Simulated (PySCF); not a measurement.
# NaSb⁺: basis, grid and Hamiltonian, part 2 of 4

PySCF 2.14.0; each run moves one setting of the base script, with the edits that it forces. The steps go on from the part before.

## Step 4: X2c-svpall (core potential off, X2C on)

Variant 2 changes basis set: crenbl → x2c-svpall; core potential: on → off; spin-free X2C: off → on. The core potential changes with it: totals don't compare.

Input file input.py:

```python
from pyscf import gto, scf
from pyscf.geomopt.geometric_solver import optimize

mol = gto.M(
    atom='Na 0 0 0; Sb 0 0 2.888',
    basis='x2c-svpall',
    charge=1,
    spin=1,
    verbose=4,
)
mf = scf.UHF(mol)
mf = mf.sfx2c1e()
mf.kernel()
mol_eq = optimize(mf, maxsteps=30)
print('optimised geometry (angstrom)')
print(mol_eq.tostring('raw'))
print('orbital energies (hartree):', [e[max(0, n-3):n+3].round(4) for e, n in zip(mf.mo_energy, mol.nelec)])
```

Started as:

```sh
$ OMP_NUM_THREADS=1 python input.py
```

What it wrote:

```text
[... 4 set-up lines left out, the same as in an earlier log ...]
[INPUT] num. electrons = 61
[... 8 set-up lines left out, the same as in an earlier log ...]
nuclear repulsion = 102.793772619848
number of shells = 6
number of NR pGTOs = 138
number of NR cGTOs = 51
basis = x2c-svpall
ecp = {}
[... 1 set-up line left out, the same as in an earlier log ...]
******** <class 'pyscf.x2c.sfx2c1e.sfX2C1eUHF'> ********
method = sfX2C1eUHF
[... 10 set-up lines left out, the same as in an earlier log ...]
direct_scf = True
direct_scf_tol = 1e-13
number electrons alpha = 31  beta = 30
[... 1 set-up line left out, the same as in an earlier log ...]
******** <class 'pyscf.x2c.sfx2c1e.SpinFreeX2CHelper'> ********
approx = 1e
xuncontract = 1
[... 1 set-up line left out, the same as in an earlier log ...]
init E= -6639.06153248105

[... the frontier-level lines of each cycle are left out ...]

cycle= 1 E= -6639.13946565992  delta_E= -0.0779  |g|= 0.129  |ddm|= 1.11
cycle= 2 E= -6639.16531065409  delta_E= -0.0258  |g|= 0.0451  |ddm|= 0.482
cycle= 3 E= -6639.16713531958  delta_E= -0.00182  |g|= 0.0115  |ddm|= 0.108
cycle= 4 E= -6639.16743711502  delta_E= -0.000302  |g|= 0.00226  |ddm|= 0.0458
cycle= 5 E= -6639.16744959445  delta_E= -1.25e-05  |g|= 0.00042  |ddm|= 0.0112
cycle= 6 E= -6639.16745004887  delta_E= -4.54e-07  |g|= 9.57e-05  |ddm|= 0.00298
cycle= 7 E= -6639.16745007569  delta_E= -2.68e-08  |g|= 2.8e-05  |ddm|= 0.000599
cycle= 8 E= -6639.16745007891  delta_E= -3.22e-09  |g|= 1.07e-05  |ddm|= 0.000188
cycle= 9 E= -6639.16745007954  delta_E= -6.32e-10  |g|= 3.07e-06  |ddm|= 0.0001
Extra cycle  E= -6639.16745007956  delta_E= -2.36e-11  |g|= 1.89e-06  |ddm|= 1.14e-05
converged SCF energy = -6639.16745007956  <S^2> = 0.7581134  2S+1 = 2.008097
Create scanner for <class 'pyscf.grad.uhf.Gradients'>
Create scanner for <class 'pyscf.x2c.sfx2c1e.sfX2C1eUHF'>
input.py

Current date and time:

#|     Arguments passed to driver run_optimizer():      |#
logIni                    <dir>
maxiter                   30
----------------------------------------------------------
Custom engine selected.
Bonds will be generated from interatomic distances less than 1.20 times sum of covalent radii
Creating artificial bond to isolated atom: 1-2
Creating artificial bond to isolated atom: 2-1
6 internal coordinates being used (instead of 6 Cartesians)
Internal coordinate system (atoms numbered from 1):
Distance 1-2
Translation-X 1-2
Translation-Y 1-2
Translation-Z 1-2
Rotation-A 1-2
Rotation-B 1-2
Rotation-C 1-2
> ===== Optimization Info: ====
> Job type: Energy minimization
> Maximum number of optimization cycles: 30
> Initial / maximum trust radius (Angstrom): 0.100 / 0.300
> Convergence Criteria:
> Will converge when all 5 criteria are reached:
>  |Delta-E| < 1.00e-06
>  RMS-Grad  < 3.00e-04
>  Max-Grad  < 4.50e-04
>  RMS-Disp  < 1.20e-03
>  Max-Disp  < 1.80e-03
> === End Optimization Info ===

Geometry optimization cycle 1
Cartesian coordinates (Angstrom)
 Atom        New coordinates             dX        dY        dZ
  Na   0.000000   0.000000   0.000000    0.000000  0.000000  0.000000
  Sb   0.000000   0.000000   2.888000    0.000000  0.000000  0.000000

WARN: Mole.unit (angstrom) is changed to Bohr

New geometry
   1 Na     0.000000000000   0.000000000000   0.000000000000 AA    0.000000000000   0.000000000000   0.000000000000 Bohr
   2 Sb     0.000000000000   0.000000000000   2.888000000000 AA    0.000000000000   0.000000000000   5.457529047744 Bohr

******** <class 'pyscf.scf.hf.sfX2C1eUHF_Scanner'> ********
method = sfX2C1eUHF_Scanner
initial guess = minao
damping factor = 0
level_shift factor = 0
DIIS = <class 'pyscf.scf.diis.CDIIS'>
diis_start_cycle = 1
diis_space = 8
diis_damp = 0
SCF conv_tol = 1e-09
SCF conv_tol_grad = None
SCF max_cycles = 50
direct_scf = True
direct_scf_tol = 1e-13
number electrons alpha = 31  beta = 30

******** <class 'pyscf.x2c.sfx2c1e.SpinFreeX2CHelper'> ********
approx = 1e
xuncontract = 1
Set gradient conv threshold to 3.16228e-05
init E= -6639.16745007956
cycle= 1 E= -6639.16745007957  delta_E= -5.46e-12  |g|= 1.21e-06  |ddm|= 7.05e-06
Extra cycle  E= -6639.16745007957  delta_E= -3.64e-12  |g|= 7.84e-07  |ddm|= 4.57e-06
converged SCF energy = -6639.16745007957  <S^2> = 0.7581136  2S+1 = 2.0080972

******** <class 'pyscf.grad.rhf.Gradients_Scanner'> for <class 'pyscf.scf.hf.sfX2C1eUHF_Scanner'> ********
unit = Eh/Bohr
--------------- sfX2C1eUHF_Scanner gradients ---------------
         x                y                z
0 Na     0.0000000000     0.0000000000     0.0197139582
1 Sb    -0.0000000000    -0.0000000000    -0.0197139582
----------------------------------------------
cycle 1: E = -6639.16745008  dE = -6639.17  norm(grad) = 0.0278797
Step    0 : Gradient = 1.971e-02/1.971e-02 (rms/max) Energy = -6639.1674500796
Hessian Eigenvalues: 5.00000e-02 5.00000e-02 5.00000e-02 ... 5.00000e-02 5.00000e-02 1.00000e-01

Geometry optimization cycle 2
Cartesian coordinates (Angstrom)
 Atom        New coordinates             dX        dY        dZ
  Na  -0.000000  -0.000000  -0.052161   -0.000000 -0.000000 -0.052161
  Sb   0.000000   0.000000   2.940161    0.000000  0.000000  0.052161
New geometry
   1 Na    -0.000000000177  -0.000000000016  -0.052160887142 AA   -0.000000000335  -0.000000000031  -0.098569791112 Bohr
   2 Sb     0.000000000177   0.000000000016   2.940160887143 AA    0.000000000335   0.000000000031   5.556098838858 Bohr

******** <class 'pyscf.scf.hf.sfX2C1eUHF_Scanner'> ********
method = sfX2C1eUHF_Scanner
initial guess = minao
damping factor = 0
level_shift factor = 0
DIIS = <class 'pyscf.scf.diis.CDIIS'>
diis_start_cycle = 1
diis_space = 8
diis_damp = 0
SCF conv_tol = 1e-09
SCF conv_tol_grad = None
SCF max_cycles = 50
direct_scf = True
direct_scf_tol = 1e-13
number electrons alpha = 31  beta = 30

******** <class 'pyscf.x2c.sfx2c1e.SpinFreeX2CHelper'> ********
approx = 1e
xuncontract = 1
Set gradient conv threshold to 3.16228e-05
init E= -6639.16321700013
cycle= 1 E= -6639.17054530219  delta_E= -0.00733  |g|= 0.00259  |ddm|= 0.0387
cycle= 2 E= -6639.17055419342  delta_E= -8.89e-06  |g|= 0.000693  |ddm|= 0.00896
cycle= 3 E= -6639.17055527863  delta_E= -1.09e-06  |g|= 0.000234  |ddm|= 0.0031
cycle= 4 E= -6639.17055545363  delta_E= -1.75e-07  |g|= 7.97e-05  |ddm|= 0.00123
cycle= 5 E= -6639.17055547681  delta_E= -2.32e-08  |g|= 2.85e-05  |ddm|= 0.000473
cycle= 6 E= -6639.17055548011  delta_E= -3.31e-09  |g|= 1.3e-05  |ddm|= 0.000172
cycle= 7 E= -6639.170555481  delta_E= -8.92e-10  |g|= 3.72e-06  |ddm|= 0.00012
Extra cycle  E= -6639.17055548105  delta_E= -4.82e-11  |g|= 2.3e-06  |ddm|= 1.39e-05
converged SCF energy = -6639.17055548105  <S^2> = 0.75823977  2S+1 = 2.0082229

******** <class 'pyscf.grad.rhf.Gradients_Scanner'> for <class 'pyscf.scf.hf.sfX2C1eUHF_Scanner'> ********
unit = Eh/Bohr
--------------- sfX2C1eUHF_Scanner gradients ---------------
         x                y                z
0 Na     0.0000000000     0.0000000000     0.0121418647
1 Sb    -0.0000000000    -0.0000000000    -0.0121418647
----------------------------------------------
cycle 2: E = -6639.17055548  dE = -0.0031054  norm(grad) = 0.0171712
Step    1 : Displace = 5.216e-02/5.216e-02 (rms/max) Trust = 1.000e-01 (=) Grad = 1.214e-02/1.214e-02 (rms/max) E (change) = -6639.1705554811 (-3.105e-03) Quality = 1.598
Hessian Eigenvalues: 3.84098e-02 5.00000e-02 5.00000e-02 ... 5.00000e-02 5.00000e-02 5.00000e-02

Geometry optimization cycle 3
Cartesian coordinates (Angstrom)
 Atom        New coordinates             dX        dY        dZ
  Na  -0.000000  -0.000000  -0.135801   -0.000000 -0.000000 -0.083640
  Sb   0.000000   0.000000   3.023801    0.000000  0.000000  0.083640
New geometry
   1 Na    -0.000000000310  -0.000000000028  -0.135800958044 AA   -0.000000000586  -0.000000000052  -0.256626618157 Bohr
   2 Sb     0.000000000310   0.000000000028   3.023800958043 AA    0.000000000586   0.000000000052   5.714155665899 Bohr

******** <class 'pyscf.scf.hf.sfX2C1eUHF_Scanner'> ********
method = sfX2C1eUHF_Scanner
initial guess = minao
damping factor = 0
level_shift factor = 0
DIIS = <class 'pyscf.scf.diis.CDIIS'>
diis_start_cycle = 1
diis_space = 8
diis_damp = 0
SCF conv_tol = 1e-09
SCF conv_tol_grad = None
SCF max_cycles = 50
direct_scf = True
direct_scf_tol = 1e-13
number electrons alpha = 31  beta = 30

******** <class 'pyscf.x2c.sfx2c1e.SpinFreeX2CHelper'> ********
approx = 1e
xuncontract = 1
Set gradient conv threshold to 3.16228e-05
init E= -6639.15971672925
cycle= 1 E= -6639.17292953437  delta_E= -0.0132  |g|= 0.00405  |ddm|= 0.0488
cycle= 2 E= -6639.1729504381  delta_E= -2.09e-05  |g|= 0.00103  |ddm|= 0.0128
cycle= 3 E= -6639.17295232587  delta_E= -1.89e-06  |g|= 0.000356  |ddm|= 0.00389
cycle= 4 E= -6639.17295269291  delta_E= -3.67e-07  |g|= 0.000138  |ddm|= 0.00167
cycle= 5 E= -6639.17295276358  delta_E= -7.07e-08  |g|= 5.77e-05  |ddm|= 0.00079
cycle= 6 E= -6639.17295277947  delta_E= -1.59e-08  |g|= 2.44e-05  |ddm|= 0.000403
cycle= 7 E= -6639.17295278296  delta_E= -3.5e-09  |g|= 6.51e-06  |ddm|= 0.000243
cycle= 8 E= -6639.17295278318  delta_E= -2.13e-10  |g|= 1.29e-06  |ddm|= 6.23e-05
Extra cycle  E= -6639.17295278317  delta_E= 1.82e-12  |g|= 6.64e-07  |ddm|= 5.34e-06
converged SCF energy = -6639.17295278317  <S^2> = 0.75850513  2S+1 = 2.0084871

******** <class 'pyscf.grad.rhf.Gradients_Scanner'> for <class 'pyscf.scf.hf.sfX2C1eUHF_Scanner'> ********
unit = Eh/Bohr
--------------- sfX2C1eUHF_Scanner gradients ---------------
         x                y                z
0 Na    -0.0000000000     0.0000000000     0.0036608602
1 Sb     0.0000000000    -0.0000000000    -0.0036608602
----------------------------------------------
cycle 3: E = -6639.17295278  dE = -0.0023973  norm(grad) = 0.00517724
Step    2 : Displace = 8.364e-02/8.364e-02 (rms/max) Trust = 1.414e-01 (+) Grad = 3.661e-03/3.661e-03 (rms/max) E (change) = -6639.1729527832 (-2.397e-03) Quality = 1.249
Hessian Eigenvalues: 2.68290e-02 5.00000e-02 5.00000e-02 ... 5.00000e-02 5.00000e-02 5.00000e-02

Geometry optimization cycle 4
Cartesian coordinates (Angstrom)
 Atom        New coordinates             dX        dY        dZ
  Na  -0.000000  -0.000000  -0.171905    0.000000 -0.000000 -0.036104
  Sb   0.000000   0.000000   3.059905   -0.000000  0.000000  0.036104
New geometry
   1 Na    -0.000000000082  -0.000000000294  -0.171904535655 AA   -0.000000000156  -0.000000000555  -0.324852491958 Bohr
   2 Sb     0.000000000082   0.000000000294   3.059904535647 AA    0.000000000156   0.000000000555   5.782381539687 Bohr

******** <class 'pyscf.scf.hf.sfX2C1eUHF_Scanner'> ********
method = sfX2C1eUHF_Scanner
initial guess = minao
damping factor = 0
level_shift factor = 0
DIIS = <class 'pyscf.scf.diis.CDIIS'>
diis_start_cycle = 1
diis_space = 8
diis_damp = 0
SCF conv_tol = 1e-09
SCF conv_tol_grad = None
SCF max_cycles = 50
direct_scf = True
direct_scf_tol = 1e-13
number electrons alpha = 31  beta = 30

******** <class 'pyscf.x2c.sfx2c1e.SpinFreeX2CHelper'> ********
approx = 1e
xuncontract = 1
Set gradient conv threshold to 3.16228e-05
init E= -6639.16663229649
cycle= 1 E= -6639.17326321062  delta_E= -0.00663  |g|= 0.00182  |ddm|= 0.0176
cycle= 2 E= -6639.17326711285  delta_E= -3.9e-06  |g|= 0.000437  |ddm|= 0.00568
cycle= 3 E= -6639.17326736454  delta_E= -2.52e-07  |g|= 0.000142  |ddm|= 0.00139
cycle= 4 E= -6639.17326741814  delta_E= -5.36e-08  |g|= 5.52e-05  |ddm|= 0.000655
cycle= 5 E= -6639.17326742952  delta_E= -1.14e-08  |g|= 2.64e-05  |ddm|= 0.000301
cycle= 6 E= -6639.17326743324  delta_E= -3.72e-09  |g|= 1.02e-05  |ddm|= 0.000209
cycle= 7 E= -6639.17326743385  delta_E= -6.15e-10  |g|= 2.71e-06  |ddm|= 0.000103
Extra cycle  E= -6639.17326743388  delta_E= -2.18e-11  |g|= 1.65e-06  |ddm|= 9.57e-06
converged SCF energy = -6639.17326743388  <S^2> = 0.75864349  2S+1 = 2.0086249

******** <class 'pyscf.grad.rhf.Gradients_Scanner'> for <class 'pyscf.scf.hf.sfX2C1eUHF_Scanner'> ********
unit = Eh/Bohr
--------------- sfX2C1eUHF_Scanner gradients ---------------
         x                y                z
0 Na    -0.0000000001     0.0000000000     0.0010388175
1 Sb     0.0000000001    -0.0000000000    -0.0010388175
----------------------------------------------
cycle 4: E = -6639.17326743  dE = -0.000314651  norm(grad) = 0.00146911
Step    3 : Displace = 3.610e-02/3.610e-02 (rms/max) Trust = 2.000e-01 (+) Grad = 1.039e-03/1.039e-03 (rms/max) E (change) = -6639.1732674339 (-3.147e-04) Quality = 1.260
Hessian Eigenvalues: 1.92159e-02 5.00000e-02 5.00000e-02 ... 5.00000e-02 5.00000e-02 5.00000e-02

Geometry optimization cycle 5
Cartesian coordinates (Angstrom)
 Atom        New coordinates             dX        dY        dZ
  Na   0.000000  -0.000000  -0.186208    0.000000 -0.000000 -0.014304
  Sb  -0.000000   0.000000   3.074208   -0.000000  0.000000  0.014304
New geometry
   1 Na     0.000000002628  -0.000000001645  -0.186208280745 AA    0.000000004966  -0.000000003108  -0.351882652734 Bohr
   2 Sb    -0.000000002628   0.000000001645   3.074208280734 AA   -0.000000004966   0.000000003108   5.809411700458 Bohr

******** <class 'pyscf.scf.hf.sfX2C1eUHF_Scanner'> ********
method = sfX2C1eUHF_Scanner
initial guess = minao
damping factor = 0
level_shift factor = 0
DIIS = <class 'pyscf.scf.diis.CDIIS'>
diis_start_cycle = 1
diis_space = 8
diis_damp = 0
SCF conv_tol = 1e-09
SCF conv_tol_grad = None
SCF max_cycles = 50
direct_scf = True
direct_scf_tol = 1e-13
number electrons alpha = 31  beta = 30

******** <class 'pyscf.x2c.sfx2c1e.SpinFreeX2CHelper'> ********
approx = 1e
xuncontract = 1
Set gradient conv threshold to 3.16228e-05
init E= -6639.17059183349
cycle= 1 E= -6639.17329826395  delta_E= -0.00271  |g|= 0.000731  |ddm|= 0.00656
cycle= 2 E= -6639.17329888066  delta_E= -6.17e-07  |g|= 0.000173  |ddm|= 0.00231
cycle= 3 E= -6639.17329891625  delta_E= -3.56e-08  |g|= 5.46e-05  |ddm|= 0.000522
cycle= 4 E= -6639.1732989239  delta_E= -7.65e-09  |g|= 2.13e-05  |ddm|= 0.000253
cycle= 5 E= -6639.17329892561  delta_E= -1.71e-09  |g|= 1.07e-05  |ddm|= 0.000114
cycle= 6 E= -6639.17329892625  delta_E= -6.38e-10  |g|= 3.94e-06  |ddm|= 8.94e-05
Extra cycle  E= -6639.1732989263  delta_E= -4.91e-11  |g|= 2.67e-06  |ddm|= 1.54e-05
converged SCF energy = -6639.1732989263  <S^2> = 0.75870185  2S+1 = 2.008683

******** <class 'pyscf.grad.rhf.Gradients_Scanner'> for <class 'pyscf.scf.hf.sfX2C1eUHF_Scanner'> ********
unit = Eh/Bohr
--------------- sfX2C1eUHF_Scanner gradients ---------------
         x                y                z
0 Na    -0.0000000003     0.0000000002     0.0001384297
1 Sb     0.0000000003    -0.0000000002    -0.0001384297
----------------------------------------------
cycle 5: E = -6639.17329893  dE = -3.14924e-05  norm(grad) = 0.000195769
Step    4 : Displace = 1.430e-02/1.430e-02 (rms/max) Trust = 2.828e-01 (+) Grad = 1.384e-04/1.384e-04 (rms/max) E (change) = -6639.1732989263 (-3.149e-05) Quality = 1.122
Hessian Eigenvalues: 1.66552e-02 5.00000e-02 5.00000e-02 ... 5.00000e-02 5.00000e-02 5.00000e-02

Geometry optimization cycle 6
Cartesian coordinates (Angstrom)
 Atom        New coordinates             dX        dY        dZ
  Na   0.000000  -0.000000  -0.188407    0.000000 -0.000000 -0.002199
  Sb  -0.000000   0.000000   3.076407   -0.000000  0.000000  0.002199
New geometry
   1 Na     0.000000014389  -0.000000007206  -0.188407403320 AA    0.000000027191  -0.000000013618  -0.356038392116 Bohr
   2 Sb    -0.000000014389   0.000000007206   3.076407403311 AA   -0.000000027191   0.000000013618   5.813567439842 Bohr

******** <class 'pyscf.scf.hf.sfX2C1eUHF_Scanner'> ********
method = sfX2C1eUHF_Scanner
initial guess = minao
damping factor = 0
level_shift factor = 0
DIIS = <class 'pyscf.scf.diis.CDIIS'>
diis_start_cycle = 1
diis_space = 8
diis_damp = 0
SCF conv_tol = 1e-09
SCF conv_tol_grad = None
SCF max_cycles = 50
direct_scf = True
direct_scf_tol = 1e-13
number electrons alpha = 31  beta = 30

******** <class 'pyscf.x2c.sfx2c1e.SpinFreeX2CHelper'> ********
approx = 1e
xuncontract = 1
Set gradient conv threshold to 3.16228e-05
init E= -6639.17287933496
cycle= 1 E= -6639.17329951174  delta_E= -0.00042  |g|= 0.000113  |ddm|= 0.000992
cycle= 2 E= -6639.17329952643  delta_E= -1.47e-08  |g|= 2.69e-05  |ddm|= 0.00036
cycle= 3 E= -6639.17329952729  delta_E= -8.58e-10  |g|= 8.71e-06  |ddm|= 8.02e-05
Extra cycle  E= -6639.17329952746  delta_E= -1.76e-10  |g|= 4.42e-06  |ddm|= 3.3e-05
converged SCF energy = -6639.17329952746  <S^2> = 0.75871067  2S+1 = 2.0086918

******** <class 'pyscf.grad.rhf.Gradients_Scanner'> for <class 'pyscf.scf.hf.sfX2C1eUHF_Scanner'> ********
unit = Eh/Bohr
--------------- sfX2C1eUHF_Scanner gradients ---------------
         x                y                z
0 Na    -0.0000000008     0.0000000004     0.0000061529
1 Sb     0.0000000008    -0.0000000004    -0.0000061529
----------------------------------------------
cycle 6: E = -6639.17329953  dE = -6.01163e-07  norm(grad) = 8.70148e-06
Step    5 : Displace = 2.199e-03/2.199e-03 (rms/max) Trust = 3.000e-01 (+) Grad = 6.153e-06/6.153e-06 (rms/max) E (change) = -6639.1732995275 (-6.012e-07) Quality = 1.045
Hessian Eigenvalues: 1.59150e-02 5.00000e-02 5.00000e-02 ... 5.00000e-02 5.00000e-02 5.00000e-02

Geometry optimization cycle 7
Cartesian coordinates (Angstrom)
 Atom        New coordinates             dX        dY        dZ
  Na   0.000000  -0.000000  -0.188510    0.000000 -0.000000 -0.000102
  Sb  -0.000000   0.000000   3.076510   -0.000000  0.000000  0.000102
New geometry
   1 Na     0.000000038478  -0.000000018549  -0.188509695862 AA    0.000000072714  -0.000000035052  -0.356231697004 Bohr
   2 Sb    -0.000000038478   0.000000018549   3.076509695853 AA   -0.000000072714   0.000000035052   5.813760744731 Bohr

******** <class 'pyscf.scf.hf.sfX2C1eUHF_Scanner'> ********
method = sfX2C1eUHF_Scanner
initial guess = minao
damping factor = 0
level_shift factor = 0
DIIS = <class 'pyscf.scf.diis.CDIIS'>
diis_start_cycle = 1
diis_space = 8
diis_damp = 0
SCF conv_tol = 1e-09
SCF conv_tol_grad = None
SCF max_cycles = 50
direct_scf = True
direct_scf_tol = 1e-13
number electrons alpha = 31  beta = 30

******** <class 'pyscf.x2c.sfx2c1e.SpinFreeX2CHelper'> ********
approx = 1e
xuncontract = 1
Set gradient conv threshold to 3.16228e-05
init E= -6639.17327995484
cycle= 1 E= -6639.17329952837  delta_E= -1.96e-05  |g|= 6.34e-06  |ddm|= 5.31e-05
cycle= 2 E= -6639.17329952843  delta_E= -6.64e-11  |g|= 2.54e-06  |ddm|= 2.11e-05
Extra cycle  E= -6639.17329952845  delta_E= -1.64e-11  |g|= 1.53e-06  |ddm|= 9.25e-06
converged SCF energy = -6639.17329952845  <S^2> = 0.7587122  2S+1 = 2.0086933

******** <class 'pyscf.grad.rhf.Gradients_Scanner'> for <class 'pyscf.scf.hf.sfX2C1eUHF_Scanner'> ********
unit = Eh/Bohr
--------------- sfX2C1eUHF_Scanner gradients ---------------
         x                y                z
0 Na    -0.0000000015     0.0000000007     0.0000002665
1 Sb     0.0000000015    -0.0000000007    -0.0000002665
----------------------------------------------
cycle 7: E = -6639.17329953  dE = -9.84073e-10  norm(grad) = 3.76869e-07
Step    6 : Displace = 1.023e-04/1.023e-04 (rms/max) Trust = 3.000e-01 (=) Grad = 2.665e-07/2.665e-07 (rms/max) E (change) = -6639.1732995284 (-9.841e-10) Quality = 0.827
Hessian Eigenvalues: 1.59150e-02 5.00000e-02 5.00000e-02 ... 5.00000e-02 5.00000e-02 5.00000e-02
Converged! =D

    #| If this code has benefited your research, please support us by citing: |#
    #| Wang, L.-P.; Song, C.C. (2016) "Geometry optimization made simple with |#
    #| translation and rotation coordinates", J. Chem, Phys. 144, 214108.     |#
    #|                                     |#
optimised geometry (angstrom)
Na          0.00000004       -0.00000002       -0.18850970
Sb         -0.00000004        0.00000002        3.07650970
orbital energies (hartree): [array([-0.8515, -0.5001, -0.4733, -0.2122, -0.1352, -0.0705]), array([-1.7294, -0.776 , -0.4564, -0.1976, -0.1548, -0.1343])]
```

Wall time 33 s (1 thread of Arm Neoverse V1, shared host); peak memory 0.17 GiB.

Result: at the starting geometry E(SCF) = -6639.167450 Eh, 9 cycles, ⟨S²⟩ = 0.758, optimised bond 3.265 Å in 7 steps; the optimisation lowers the energy by 0.159 eV.

The steps of the relaxation:

| step | energy from step 1 (hartree) |
| --- | --- |
| 1 | 0.000000 |
| 2 | -0.003105 |
| 3 | -0.005503 |
| 4 | -0.005817 |
| 5 | -0.005849 |
| 6 | -0.005849 |
| 7 | -0.005849 |

The bond:

| bond | before (Å) | after (Å) | change (Å) |
| --- | --- | --- | --- |
| Na1–Sb2 | 2.888 | 3.265 | +0.377 |

[end of part 2 of 4]
